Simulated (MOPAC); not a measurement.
# PM3 run of C2H9InS (SMILES C[S+](C)[InH3-])

Aim: the vertical ionisation energy of C2H9InS at PM3, from 2 runs. 

Program for the calculation: MOPAC 23.2.5.

3 further runs of the same task are left out: 1 that didn't finish, 2 set aside as unsound or not needed.

## Step 1: Starting point

C2H9InS: 13 atoms, total charge 0, spin state singlet. SMILES: `C[S+](C)[InH3-]`. The shape was relaxed beforehand at PM3.

Bond lengths: C1–S2 1.805 Å, S2–C3 1.805 Å, S2–In4 2.627 Å, C1–H5 1.101 Å, C1–H6 1.097 Å, C1–H7 1.101 Å, C3–H8 1.101 Å, C3–H9 1.097 Å, C3–H10 1.101 Å, In4–H11 1.700 Å, In4–H12 1.705 Å, In4–H13 1.700 Å. Some angles: C1–S2–C3 103.8°, C1–S2–In4 84.6°, C3–S2–In4 84.6°, S2–C1–H5 108.6°, S2–C1–H6 111.2°, S2–C1–H7 113.4°, S2–C3–H8 108.6°, S2–C3–H9 111.2°, S2–C3–H10 113.3°, S2–In4–H11 105.0°.

## Step 2: The harmonic vibrations at PM3

File job.mop:

```
PM3 THERMO CHARGE=0 FORCE AUX(PRECISION=6) THREADS=1
PM3 frequencies

C -0.546326 1 1.343705 1 -0.712254 1
S -0.765934 1 0.408923 1 0.816179 1
C 0.920041 1 0.011164 1 1.323661 1
In -0.534779 1 -1.701071 1 -0.730997 1
H -1.391735 1 1.124317 1 -1.382852 1
H -0.531073 1 2.423616 1 -0.518502 1
H 0.372462 1 1.078618 1 -1.258314 1
H 0.915436 1 -0.972514 1 1.818695 1
H 1.306473 1 0.752878 1 2.034014 1
H 1.624727 1 -0.058020 1 0.480280 1
H -0.519477 1 -1.084944 1 -2.315632 1
H -1.819339 1 -2.804516 1 -0.529107 1
H 0.942189 1 -2.414616 1 -0.283320 1
```

Run with:

```sh
$ mopac job.mop
```

job.out (excerpt; [...] marks lines left out):

```text
MOPAC v23.2.5
PM3 CALCULATION RESULTS
[...]
           Empirical Formula: C2 H9 S In  =    13 atoms
      MOLECULAR POINT GROUP   :   Cs
[...]
 DIPOLE           X         Y         Z       TOTAL
 POINT-CHG.    -0.152     0.193     6.850     6.855
 HYBRID        -0.749     0.955     0.102     1.218
 SUM           -0.901     1.147     6.952     7.103
          GRADIENT NORM =   0.09195
[...]
         ENERGY IS NOT MEANINGFULL. ZERO POINT ENERGY PRINTED
[...]
 FREQUENCY           -84.36         In 4 -- H 13         +16.8% (-99.9%)      0.2%
[...]
 FREQUENCY           250.64         S  2 -- In 4         +25.0% (118.0%)     99.7%
[...]
 FREQUENCY          3090.48         C  3 -- H  9         +26.4% ( 53.0%)     98.4%
[...]
 FREQUENCY          3090.93         C  1 -- H  6         +26.7% ( 53.3%)     98.5%
[...]
 FREQUENCY          3163.30         C  3 -- H  9         +23.1% ( 46.4%)     98.5%
[...]
 FREQUENCY          3163.72         C  1 -- H  6         +23.4% ( 46.6%)     98.5%
[...]
   TEMP. (K)   PARTITION FUNCTION   H.O.F.    ENTHALPY  HEAT CAPACITY ENTROPY
                                   KCAL/MOL   CAL/MOLE    CAL/K/MOL  CAL/K/MOL
 298.00  VIB.     0.2857D+02                  2996.6211    21.6377    16.7174
         ROT.     0.2508D+06                   888.2803     2.9808    27.6868
         INT.     0.7166D+07                  3884.9014    24.6185    44.4042
         TRA.     0.2334D+28                  1480.4672     4.9680    41.4674
         TOT.                       -9.385    5365.3686    29.5865    85.8716
 200.00  VIB.     0.5784D+01                  1213.9170    14.5332     9.5573
         ROT.     0.1379D+06                   596.1613     2.9808    26.4981
[...]
           FORCE CONSTANT IN CARTESIAN COORDINATES (Millidynes/A)
    ATOM   CHEMICAL       X               Y               Z
   NUMBER   SYMBOL  FORCE CONSTANT  FORCE CONSTANT  FORCE CONSTANT
      1       C        5.258271        7.838796        7.972550
      2       S        3.910610        3.764668        1.681176
      3       C        7.623734        5.473215        7.972668
      4      In        3.483596        3.380084        2.409596
      5       H        1.166455        3.652202        1.917149
      6       H        1.239609        0.640044        4.815250
      7       H        1.464826        3.795117        1.532407
      8       H        4.062819        0.756670        1.916317
      9       H        0.725321        1.153647        4.815935
     10       H        2.975533        2.284186        1.532631
[...]
 * JOB ENDED NORMALLY *
[...]
```

It took 0.1 s on 1 thread of Intel Xeon 6975P-C (Granite Rapids), shared host.

## Step 3: The doublet cation: a single-point energy at PM3

File c2h9ins.mop:

```
DISP UHF 1SCF CHARGE=1 PM3 AUX(PRECISION=6) T=10M THREADS=1
C2H9InS

C     -0.546326 1     1.343705 1    -0.712254 1
S     -0.765934 1     0.408923 1     0.816179 1
C      0.920041 1     0.011164 1     1.323661 1
In    -0.534779 1    -1.701071 1    -0.730997 1
H     -1.391735 1     1.124317 1    -1.382852 1
H     -0.531073 1     2.423616 1    -0.518502 1
H      0.372462 1     1.078618 1    -1.258314 1
H      0.915436 1    -0.972514 1     1.818695 1
H      1.306473 1     0.752878 1     2.034014 1
H      1.624727 1    -0.058020 1     0.480280 1
H     -0.519477 1    -1.084944 1    -2.315632 1
H     -1.819339 1    -2.804516 1    -0.529107 1
H      0.942189 1    -2.414616 1    -0.283320 1
```

Run with:

```sh
$ mopac c2h9ins.mop
```

c2h9ins.out (excerpt; [...] marks lines left out):

```text
MOPAC v23.2.5
PM3 CALCULATION RESULTS
[...]
           Empirical Formula: C2 H9 S In  =    13 atoms
      MOLECULAR POINT GROUP   :   Cs
[...]
     SCF FIELD WAS ACHIEVED
[...]
                              SUM =        239.64003 KCAL/MOL = FINAL HEAT OF FORMATION
          TOTAL ENERGY            =       -605.70642 EV
          ELECTRONIC ENERGY       =      -2142.30242 EV
          CORE-CORE REPULSION     =       1536.59600 EV
          COSMO AREA              =        137.82 SQUARE ANGSTROMS
          COSMO VOLUME            =        133.25 CUBIC ANGSTROMS
          IONIZATION POTENTIAL    =         15.633661 EV
          ALPHA SOMO LUMO (EV)    =        -15.634 -7.816
          BETA  SOMO LUMO (EV)    =        -15.640-10.390
          NO. OF ALPHA ELECTRONS  =         13
          NO. OF BETA  ELECTRONS  =         12
          MOLECULAR WEIGHT        =        179.9731         POINT GROUP:  Cs
[...]
              NET ATOMIC CHARGES AND DIPOLE CONTRIBUTIONS
  ATOM NO.   TYPE          CHARGE      No. of ELECS.   s-Pop       p-Pop
    1          C          -0.268716        4.2687     1.16411     3.10461
    2          S           0.538544        5.4615     1.85069     3.61077
    3          C          -0.268725        4.2687     1.16413     3.10460
    4         In          -0.122272        3.1223     1.13758     1.98470
    5          H           0.137098        0.8629     0.86290
    6          H           0.138119        0.8619     0.86188
    7          H           0.113006        0.8870     0.88699
    8          H           0.137145        0.8629     0.86286
    9          H           0.138174        0.8618     0.86183
   10          H           0.112938        0.8871     0.88706
   11          H           0.057782        0.9422     0.94222
   12          H           0.229060        0.7709     0.77094
[...]
 DIPOLE           X         Y         Z       TOTAL
 POINT-CHG.    -0.599     3.493     2.717     4.465
 HYBRID         0.857    -0.163    -0.724     1.134
 SUM            0.258     3.330     1.993     3.889
[...]
                    (S**2)  =    0.781683
[...]
 * JOB ENDED NORMALLY *
[...]
```

Wall time 0.04 s (1 thread of Intel Xeon 6975P-C (Granite Rapids), shared host).

## Step 4: Results

Level: PM3.

```
                                          quantity                 value
                     run 2, PM3: heat of formation         -9.4 kcal/mol
            run 2, PM3: lowest harmonic wavenumber  84i cm⁻¹ (imaginary)
           run 2, PM3: highest harmonic wavenumber             3164 cm⁻¹
                      doublet cation: total energy          -22.25930 Eh
        doublet cation: HOMO energy (over α and β)             -15.63 eV
                 doublet cation: heat of formation        239.6 kcal/mol
                              doublet cation: ⟨S²⟩                 0.782
vertical ionisation energy (to the doublet cation)             10.799 eV
```

The vertical ionisation energy comes to 10.80 eV (1042 kJ/mol). 1 mode is imaginary (lowest 84i cm⁻¹): a first-order saddle point.
